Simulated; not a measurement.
# Ba3MgCd: one candidate structure, part 2 of 3

Aim: relax Ba3MgCd from this start, cubic perovskite type (Pm-3m, No. 221), and see where it ends.

DFT PBE, scalar-relativistic, plane waves, PAW.

## 4. The relaxation

input.yaml

```yaml
crystal:
  lattice:
    - [6.6014884478, 0.0, 0.0]
    - [0.0, 6.6014884478, 0.0]
    - [0.0, 0.0, 6.6014884478]
  atoms:
    - { symbol: Ba, position: [0.0, 0.5, 0.5] }
    - { symbol: Ba, position: [0.5, 0.0, 0.5] }
    - { symbol: Ba, position: [0.5, 0.5, 0.0] }
    - { symbol: Mg, position: [0.0, 0.0, 0.0] }
    - { symbol: Cd, position: [0.5, 0.5, 0.5] }
basis:
  ecutwfc: 420
kpoints:
  mp_grid: { grid: [6, 6, 6] }
hamiltonian:
  xc: pbe
scf:
  occupations: { method: gaussian, width: 0.1 }
output:
  forces: true
  stress: true
  eigenvalues: true
relax:
  adjacent_minimum: "off"
  f_tol: 0.01
  max_steps: 80
  cell: { stress_tol: 0.05 }
```

On the command line:

```sh
> dft run input.yaml --threads 1 --pin off --max-ram 2560MiB --backend cpu --events-out ev --progress --plain --runs-dir out
```

Standard output:

```text
Warning: RAYON_NUM_THREADS=1 ignored (pool sized by the plan → 1); use --threads N
Engine: dft, aarch64-unknown-linux-gnu
Pseudopotentials: kind: paw
Pseudopotential: Ba, paw, valence charge 10, recommended cutoff 420 eV (normal), Ba.paw
Pseudopotential: Mg, paw, valence charge 10, recommended cutoff 420 eV (normal), Mg.paw
Pseudopotential: Cd, paw, valence charge 20, recommended cutoff 420 eV (normal), Cd.paw
Functional definition: PBE
  parameter kappa = 0.804
  parameter beta = 0.06672455060314922
  exchange = pbe_x(kappa = kappa, mu = beta*pi^2/3)
  correlation = pbe_c(beta = beta)
Crystal: 5 atoms, lattice volume = 287.691 Å³
Basis set: ecut = 420 eV, 5575 PW (Γ), exchange–correlation on 90×90×90 points (8 copies of the dense FFT grid, shifted against one another)
Bands: 36, of which v1, the nominal top of the filled ones, is band 30 counted from 1 (29 counted from 0)
Symmetry: 48 space group operations
Space group: Pm-3m (ITA 221), of the structure as read, at distance tolerance 6.6e-5 Å
k-points: 20 of 216
Non-local potential: Ba, projectors of the file, l = 0: 3, l = 1: 2, l = 2: 2, l = 3: 2
Non-local potential: Mg, projectors of the file, l = 0: 3, l = 1: 2, l = 2: 1
Non-local potential: Cd, projectors of the file, l = 0: 3, l = 1: 2, l = 2: 2, l = 3: 1
PAW form: soft (Blöchl's): semilocal exchange-correlation on the pseudo side does not see the compensation charge
PAW one-centre angular grid: Ba, 194 points (default); XC on 64 Gauss nodes
PAW one-centre angular grid: Mg, 110 points (default); XC on 64 Gauss nodes
PAW one-centre angular grid: Cd, 590 points (default); XC on 64 Gauss nodes
Initial density: superposition of atomic densities (neutral atoms: chi_scale 0, normalization atom), corrected by the library's trained network
Initial wavefunctions: pseudopotential atomic-orbital guess
Functional: x = pbe(κ = 0.804, μ = 0.2195149727645171), c = pbe(β = 0.06672455060314922)
SCF iter   1: F=—  HF=-28026.219186 eV  |F-HF|=—  |Δ(HF+E_count)|=         —  Δρ=2.06e-3  dr2=5.55e-2  ethr=1.77e-3  ⟨swp⟩=10.3  Hψ=3621  notcnv=0
preconditioner: auto → Kerker (q_TF=auto, 2.101 Å⁻¹)  [metal: Δε(μ)=0.035 eV  Ē_g=6.102 eV  σ=0.100 eV  W_gap=0.19  n_scr=32 (ndim 8)  ℏωp=9.8 eV  f_vac=0.000  D(μ)=12.25/eV (n_scr^D=92)]
SCF iter   2: F=—  HF=-28026.217873 eV  |F-HF|=—  |Δ(HF+E_count)|=   1.31e-3  Δρ=1.42e-3  dr2=3.06e-2  ethr=9.24e-5  ⟨swp⟩=2.0  Hψ=1320  notcnv=0
SCF iter   3: F=—  HF=-28026.212726 eV  |F-HF|=—  |Δ(HF+E_count)|=   5.15e-3  Δρ=5.03e-4  dr2=3.02e-3  ethr=5.10e-5  ⟨swp⟩=2.0  Hψ=869  notcnv=0
SCF iter   4: F=—  HF=-28026.212417 eV  |F-HF|=—  |Δ(HF+E_count)|=   3.09e-4  Δρ=2.63e-4  dr2=8.48e-4  ethr=5.03e-6  ⟨swp⟩=1.5  Hψ=818  notcnv=0
SCF iter   5: F=—  HF=-28026.212357 eV  |F-HF|=—  |Δ(HF+E_count)|=   6.07e-5  Δρ=5.53e-5  dr2=2.44e-5  ethr=1.41e-6  ⟨swp⟩=2.0  Hψ=1102  notcnv=0
SCF iter   6: F=—  HF=-28026.212369 eV  |F-HF|=—  |Δ(HF+E_count)|=   1.25e-5  Δρ=2.80e-5  dr2=5.14e-6  ethr=4.07e-8  ⟨swp⟩=2.1  Hψ=1225  notcnv=0
SCF iter   7: F=—  HF=-28026.212370 eV  |F-HF|=—  |Δ(HF+E_count)|=   8.37e-7  Δρ=1.94e-5  dr2=9.29e-7  ethr=8.57e-9  ⟨swp⟩=2.0  Hψ=1301  notcnv=0
SCF iter   8: F=—  HF=-28026.212370 eV  |F-HF|=—  |Δ(HF+E_count)|=   7.51e-8  Δρ=6.15e-6  dr2=1.23e-7  ethr=1.55e-9  ⟨swp⟩=2.0  Hψ=1303  notcnv=0
SCF iter   9: F=-28026.212370 eV  HF=-28026.212370 eV  |F-HF|=2.81e-9  |Δ(HF+E_count)|=   1.47e-8  Δρ=1.21e-6  dr2=5.21e-9  ethr=1.67e-10  ⟨swp⟩=7.2  Hψ=3448  notcnv=0
SCF 1 converged in 9 iterations: F = -28026.212370 eV  dr2 = 5.21e-9
relax step   1: F+E_penalty+E_count = -28026.21236996 eV  Δ(F+E_penalty+E_count) = +0.000e0 eV  max|allowed force component| = 4.349e-29 eV/Å  Δτ_max = 0.0000 Å  P = +0.115 GPa  Ω = 287.691 Å³  (9 SCF iters, dr2 threshold 1.00e-7 eV, accepted)
Crystal: 5 atoms, lattice volume = 288.689 Å³
Initial density: handed on by an earlier stage of this run
Initial wavefunctions: those handed on with the density
iter 1 solved again at ethr=8.56e-8 eV; its pass at ethr=3.10e-3 eV (dr2=5.14e-5 eV) is discarded
SCF iter   1: F=—  HF=-28026.212938 eV  |F-HF|=—  |Δ(HF+E_count)|=         —  Δρ=1.31e-4  dr2=9.94e-5  ethr=8.56e-8  ⟨swp⟩=3.0  Hψ=4195  notcnv=0
eigensolver tolerance schedule calibrated: the retry pair's looser diagonalisation under-reported the residual by θ = 0.48 (0.11/decade); ethr = c·dr2/N_el runs at the constant in force after the calibration composes with the one it found (an armed cap, an earlier calibration), c = 8.9e-2
preconditioner: auto → Kerker (q_TF=auto, 2.100 Å⁻¹)  [metal: Δε(μ)=0.015 eV  Ē_g=6.134 eV  σ=0.100 eV  W_gap=0.08  n_scr=32 (ndim 8)  ℏωp=9.8 eV  f_vac=0.000  D(μ)=12.90/eV (n_scr^D=92)]
SCF iter   2: F=—  HF=-28026.212969 eV  |F-HF|=—  |Δ(HF+E_count)|=   3.04e-5  Δρ=5.64e-5  dr2=2.59e-5  ethr=8.56e-8  ⟨swp⟩=2.2  Hψ=1247  notcnv=0
SCF iter   3: F=—  HF=-28026.212927 eV  |F-HF|=—  |Δ(HF+E_count)|=   4.17e-5  Δρ=2.38e-5  dr2=6.01e-6  ethr=3.83e-8  ⟨swp⟩=2.0  Hψ=847  notcnv=0
SCF iter   4: F=—  HF=-28026.212926 eV  |F-HF|=—  |Δ(HF+E_count)|=   1.52e-6  Δρ=6.43e-6  dr2=1.98e-7  ethr=8.92e-9  ⟨swp⟩=2.0  Hψ=1208  notcnv=0
SCF iter   5: F=-28026.212926 eV  HF=-28026.212926 eV  |F-HF|=5.34e-9  |Δ(HF+E_count)|=   1.80e-8  Δρ=2.14e-6  dr2=1.59e-8  ethr=4.95e-11  ⟨swp⟩=7.6  Hψ=3912  notcnv=0
SCF 2 converged in 5 iterations: F = -28026.212926 eV  dr2 = 1.59e-8
relax step   2: F+E_penalty+E_count = -28026.21292557 eV  Δ(F+E_penalty+E_count) = -5.556e-4 eV  max|allowed force component| = 1.576e-29 eV/Å  Δτ_max = 0.0000 Å  P = +0.074 GPa  Ω = 288.689 Å³  energy of the carried Pulay correction = -3.554e-5 eV  (5 SCF iters, dr2 threshold 3.33e-8 eV, accepted)
Crystal: 5 atoms, lattice volume = 290.506 Å³
Basis set: ecut = 420 eV, 5695 PW (Γ), exchange–correlation on 90×90×90 points (8 copies of the dense FFT grid, shifted against one another)
iter 1 solved again at ethr=2.91e-7 eV; its pass at ethr=3.10e-3 eV (dr2=1.74e-4 eV) is discarded
SCF iter   1: F=—  HF=-28026.213386 eV  |F-HF|=—  |Δ(HF+E_count)|=         —  Δρ=2.39e-4  dr2=3.30e-4  ethr=2.91e-7  ⟨swp⟩=3.0  Hψ=4233  notcnv=0
eigensolver tolerance schedule calibrated: the retry pair's looser diagonalisation under-reported the residual by θ = 0.47 (0.12/decade); ethr = c·dr2/N_el runs at the constant in force after the calibration composes with the one it found (an armed cap, an earlier calibration), c = 7.3e-2
preconditioner: auto → Kerker (q_TF=auto, 2.098 Å⁻¹)  [metal: Δε(μ)=0.016 eV  Ē_g=6.132 eV  σ=0.100 eV  W_gap=0.09  n_scr=32 (ndim 8)  ℏωp=9.7 eV  f_vac=0.000  D(μ)=12.89/eV (n_scr^D=92)]
SCF iter   2: F=—  HF=-28026.213310 eV  |F-HF|=—  |Δ(HF+E_count)|=   7.60e-5  Δρ=1.02e-4  dr2=8.54e-5  ethr=2.91e-7  ⟨swp⟩=2.4  Hψ=1255  notcnv=0
SCF iter   3: F=—  HF=-28026.213340 eV  |F-HF|=—  |Δ(HF+E_count)|=   2.97e-5  Δρ=4.31e-5  dr2=2.00e-5  ethr=1.04e-7  ⟨swp⟩=2.0  Hψ=900  notcnv=0
SCF iter   4: F=—  HF=-28026.213313 eV  |F-HF|=—  |Δ(HF+E_count)|=   2.67e-5  Δρ=1.14e-5  dr2=6.27e-7  ethr=2.43e-8  ⟨swp⟩=2.0  Hψ=1309  notcnv=0
SCF iter   5: F=—  HF=-28026.213287 eV  |F-HF|=—  |Δ(HF+E_count)|=   2.61e-5  Δρ=3.74e-6  dr2=5.01e-8  ethr=7.63e-10  ⟨swp⟩=2.1  Hψ=1375  notcnv=0
SCF iter   6: F=-28026.213287 eV  HF=-28026.213287 eV  |F-HF|=1.64e-10  |Δ(HF+E_count)|=   3.70e-9  Δρ=7.51e-7  dr2=2.69e-9  ethr=1.68e-11  ⟨swp⟩=7.3  Hψ=3764  notcnv=0
SCF 3 converged in 6 iterations: F = -28026.213287 eV  dr2 = 2.69e-9
relax step   3: F+E_penalty+E_count = -28026.21328676 eV  Δ(F+E_penalty+E_count) = -3.612e-4 eV  max|allowed force component| = 1.208e-28 eV/Å  Δτ_max = 0.0000 Å  P = +0.001 GPa  Ω = 290.506 Å³  energy of the carried Pulay correction = -9.986e-5 eV  (6 SCF iters, dr2 threshold 1.38e-8 eV, accepted)
Initial wavefunctions: pseudopotential atomic-orbital guess (no wavefunctions were taken with the density)
iter 1 solved again at ethr=1.57e-6 eV; its pass at ethr=3.10e-3 eV (dr2=9.41e-4 eV) is discarded
SCF iter   1: F=—  HF=-28026.213366 eV  |F-HF|=—  |Δ(HF+E_count)|=         —  Δρ=1.19e-5  dr2=3.96e-8  ethr=1.57e-6  ⟨swp⟩=3.1  Hψ=5766  notcnv=0
eigensolver tolerance schedule: the retry pair's looser diagonalisation over-reported the residual by 23798.64 of it (diagonalisation noise at an unbounded share of the residual, at the tolerance the schedule requests for it); recorded, not acted on — ethr = c·dr2/N_el stays at c = 1.0e-1
preconditioner: auto → Kerker (q_TF=auto, 2.098 Å⁻¹)  [metal: Δε(μ)=0.016 eV  Ē_g=6.117 eV  σ=0.100 eV  W_gap=0.09  n_scr=32 (ndim 8)  ℏωp=9.7 eV  f_vac=0.000  D(μ)=12.88/eV (n_scr^D=92)]
SCF iter   2: F=—  HF=-28026.213390 eV  |F-HF|=—  |Δ(HF+E_count)|=   2.41e-5  Δρ=5.87e-6  dr2=1.09e-8  ethr=6.59e-11  ⟨swp⟩=3.9  Hψ=2424  notcnv=0
SCF iter   3: F=—  HF=-28026.213392 eV  |F-HF|=—  |Δ(HF+E_count)|=   1.13e-6  Δρ=1.49e-6  dr2=1.08e-9  ethr=1.81e-11  ⟨swp⟩=2.0  Hψ=1046  notcnv=0
SCF iter   4: F=—  HF=-28026.213392 eV  |F-HF|=—  |Δ(HF+E_count)|=   6.41e-8  Δρ=1.49e-7  dr2=1.20e-10  ethr=1.81e-12  ⟨swp⟩=2.1  Hψ=1135  notcnv=0
SCF iter   5: F=-28026.213392 eV  HF=-28026.213392 eV  |F-HF|=7.28e-12  |Δ(HF+E_count)|=  1.53e-10  Δρ=5.35e-8  dr2=1.42e-11  ethr=1.00e-12  ⟨swp⟩=6.8  Hψ=3371  notcnv=0
SCF 4 converged in 5 iterations: F = -28026.213392 eV  dr2 = 1.42e-11
relax step   4: F+E_penalty+E_count = -28026.21339164 eV  Δ(F+E_penalty+E_count) = -1.049e-4 eV  max|allowed force component| = 2.202e-28 eV/Å  Δτ_max = 0.0000 Å  P = +0.001 GPa  Ω = 290.506 Å³  stress off target by 9.77e-4 GPa  SCF on the basis re-selected at this cell (its energy is not comparable with the rows above)  (5 SCF iters)
basis re-selected at this cell: Δ(F+E_penalty+E_count) = -1.049e-4 eV, ΔP = -0.000 GPa vs the last step (what re-selecting the basis moved, of the pressure what is left beyond the Pulay correction that the steps carried, after the strain that the cell walked since its last selection, with what the two solves' SCF thresholds leave and, on support functions, any second-order correction that the steps lacked; it is no measure of the basis error at this ecutwfc). This SCF's stress stands 9.77e-4 GPa from its target on what of the cell is left free (relax.cell.stress_tol is 5.00e-2 GPa) and its largest allowed force component is 2.20e-28 eV/Å (relax.f_tol is 1.00e-2 eV/Å): within both
SCF converged after 5 iterations
Free energy (F): -28026.213392 eV
Harris-Foulkes:  -28026.213392 eV  (|F-HF|=7.28e-12)
Internal energy: -28026.149012 eV  (E = F + TS)
E sigma→0 (E₀):  -28026.181202 eV
Entropy (-TS):   -0.064380 eV (-12.876 meV/atom)
Fermi energy:    4.972770 eV
--- Per-component energies (eV) ---
  E_band       = -1247.783830
  E_kinetic    = 1077.919817
  E_local      = -8598.257507  (includes V_loc(G=0)·N_el)
  E_nonlocal   = 297.461723
  E_hartree    = 3653.301467
  E_xc         = -703.849160
  E_vxc        = -657.806646  (∫ρ·V_xc dr)
  E_paw        = -20051.407303  (= ΣΔE_a)
  E_vpaw       = -673.704227  (= ΣTr[D̂ρ^β])
  E_aug_tail   = 0.000005  (compensation charges beyond the density's cutoff)
  E_ewald      = -3701.318053
  E_smearing   = -0.064380  (= −TS)
  E_closure    = -0.000000  (closes the sum)
  Σ components = -28026.213392   (vs F -28026.213392, Δ=0.00e0)
--- Forces (eV/Å), atoms counted from 1 ---
  atom   1  Ba     0.00000000    -0.00000000     0.00000000
  atom   2  Ba    -0.00000000     0.00000000    -0.00000000
  atom   3  Ba    -0.00000000    -0.00000000    -0.00000000
  atom   4  Mg    -0.00000000    -0.00000000    -0.00000000
  atom   5  Cd     0.00000000    -0.00000000     0.00000000
  max |Σ_I F_I| component: 2.45e-28 eV/Å
--- Stress (GPa, compression-positive) ---
        0.000977      -0.000000      -0.000000
       -0.000000       0.000977       0.000000
       -0.000000      -0.000000       0.000977
  P = ⅓ Tr σ = 0.0010 GPa (0.010 kbar)
--- Band table (eV; the first three rows and the last of 20) ---
  k-point 0: bands = ["-98.1807", "-72.0075", "-59.2171", "-59.2171", "-59.2171", "-38.7661", "-38.7661", "-38.7661", "-24.1141", "-24.0919", "-24.0919", "-9.4000", "-9.4000", "-9.4000", "-9.2799", "-9.2799", "-9.2799", "-9.1905", "-9.1905", "-9.1905", "-4.1213", "-4.1213", "-4.0363", "-4.0363", "-4.0363", "0.2730", "2.1624", "4.9597", "4.9597", "5.3572", "5.3572", "5.3572", "5.4758", "5.4758", "5.4758", "6.6146"]
  k-point 1: bands = ["-98.1807", "-72.0075", "-59.2170", "-59.2170", "-59.2170", "-38.7661", "-38.7661", "-38.7661", "-24.1127", "-24.0931", "-24.0919", "-9.3926", "-9.3924", "-9.3924", "-9.2827", "-9.2827", "-9.2807", "-9.2129", "-9.1963", "-9.1963", "-4.1213", "-4.0957", "-4.0362", "-4.0329", "-4.0329", "0.3872", "2.2260", "4.5660", "5.0924", "5.2937", "5.2937", "5.4077", "5.4264", "5.4264", "5.6370", "6.0798"]
  k-point 2: bands = ["-98.1807", "-72.0075", "-59.2171", "-59.2170", "-59.2170", "-38.7661", "-38.7661", "-38.7661", "-24.1093", "-24.0962", "-24.0919", "-9.3738", "-9.3738", "-9.3688", "-9.2913", "-9.2913", "-9.2821", "-9.2665", "-9.2080", "-9.2080", "-4.1213", "-4.0456", "-4.0362", "-4.0262", "-4.0262", "0.6642", "2.3451", "4.0601", "5.0790", "5.1885", "5.1885", "5.3328", "5.3328", "5.4468", "5.5323", "6.0697"]
  k-point 19: bands = ["-98.1807", "-72.0075", "-59.2170", "-59.2170", "-59.2170", "-38.7661", "-38.7661", "-38.7661", "-24.0986", "-24.0986", "-24.0986", "-9.5199", "-9.3859", "-9.3859", "-9.3859", "-9.2336", "-9.2336", "-9.2149", "-9.2149", "-9.2149", "-4.0103", "-4.0103", "-4.0103", "-3.9564", "-3.9564", "2.0852", "2.6427", "3.5653", "3.5653", "3.5653", "5.0408", "5.0408", "5.0408", "6.3832", "6.3832", "6.3832"]
--- Relaxed structure (3 steps of the walk, 3 accepted, 1 SCFs on fresh bases) ---
  F+E_penalty+E_count = -28026.21339164 eV   max|allowed force component| = 2.202e-28 eV/Å   (the final SCF, on the basis selected at the relaxed cell)
  cell:  # Å, volume = 290.5056 Å³
    - [6.622950619373361, 1.0512367613113662e-33, 8.024708101613481e-35]
    - [1.0512367613113662e-33, 6.622950619373361, 5.135813185032629e-34]
    - [6.419766481290786e-35, 5.135813185032629e-34, 6.622950619373361]
  atoms:
    - { symbol: Ba, position: [9.420828089725879e-37, 0.49999999999999994, 0.49999999999999994] }
    - { symbol: Ba, position: [0.49999999999999994, -2.583130281769764e-37, 0.49999999999999994] }
    - { symbol: Ba, position: [0.49999999999999994, 0.49999999999999994, -3.7227465827722105e-37] }
    - { symbol: Mg, position: [-6.351461516735752e-36, 3.8443056550494595e-36, 6.913672225729442e-37] }
    - { symbol: Cd, position: [0.49999999999999994, 0.49999999999999994, 0.49999999999999994] }
```

Wall time 44 s (1 thread of Arm Neoverse V2, shared host); peak memory 0.55 GiB.

Step by step:

| step | E - E(step 1) (eV/cell) | largest force component (eV/Å) | pressure (GPa) | volume (Å³) |
| --- | --- | --- | --- | --- |
| 1 | 0.0000 | 0.0000 | 0.12 | 287.69 |
| 2 | -0.0006 | 0.0000 | 0.07 | 288.69 |
| 3 | -0.0009 | 0.0000 | 0.00 | 290.51 |
| 4 | -0.0010 | 0.0000 | 0.00 | 290.51 |

Step 1 is the start. Step 4 repeats the geometry before it on a plane-wave basis chosen anew for that cell, so its energy need not be comparable with the rows above.

|  | before | after | change |
| --- | --- | --- | --- |
| a (Å) | 6.601 | 6.623 | +0.3 % |
| b (Å) | 6.601 | 6.623 | +0.3 % |
| c (Å) | 6.601 | 6.623 | +0.3 % |
| volume (Å³/atom) | 57.54 | 58.10 | +1.0 % |
| shortest distance (Å) | 3.301 | 3.311 | +0.3 % |
| space group (0.01 Å) | Pm-3m | Pm-3m | same |

The run keeps the 48 symmetry operations of the start, so it could not have lowered the symmetry.

## 5. Reference for the rattle test

input.yaml

```yaml
crystal:
  lattice:
    - [6.6229506194, 0.0, 0.0]
    - [0.0, 6.6229506194, 0.0]
    - [0.0, 0.0, 6.6229506194]
  atoms:
    - { symbol: Ba, position: [0.0, 0.5, 0.5] }
    - { symbol: Ba, position: [0.5, 0.0, 0.5] }
    - { symbol: Ba, position: [0.5, 0.5, 0.0] }
    - { symbol: Mg, position: [0.0, 0.0, 0.0] }
    - { symbol: Cd, position: [0.5, 0.5, 0.5] }
basis:
  ecutwfc: 420
kpoints:
  mp_grid: { grid: [4, 4, 4] }
hamiltonian:
  xc: pbe
scf:
  occupations: { method: gaussian, width: 0.1 }
output:
  forces: true
  stress: true
  eigenvalues: true
```

On the command line:

```sh
> dft run input.yaml --threads 1 --pin off --max-ram 2560MiB --backend cpu --events-out ev --progress --plain --runs-dir out
```

Standard output, shortened:

```text
Warning: RAYON_NUM_THREADS=1 ignored (pool sized by the plan → 1); use --threads N
[...]
[... 5 set-up lines as earlier in the session ...]
[...]
Crystal: 5 atoms, lattice volume = 290.506 Å³
[...]
  atom   2  Ba     0.00000000    -0.00000000     0.00000000
  atom   3  Ba     0.00000000    -0.00000000     0.00000000
  atom   4  Mg    -0.00000000    -0.00000000     0.00000000
  atom   5  Cd     0.00000000    -0.00000000     0.00000000
[...]
--- Stress (GPa, compression-positive) ---
        0.000213       0.000000      -0.000000
        0.000000       0.000213       0.000000
        0.000000       0.000000       0.000213
  P = ⅓ Tr σ = 0.0002 GPa (0.002 kbar)
--- Band table (eV; the first three rows and the last of 10) ---
[...]
```

Run time: 6.1 s. Hardware: 1 thread of Arm Neoverse V2, shared host; peak memory 0.48 GiB.

(Part 2 of 3 ends here.)
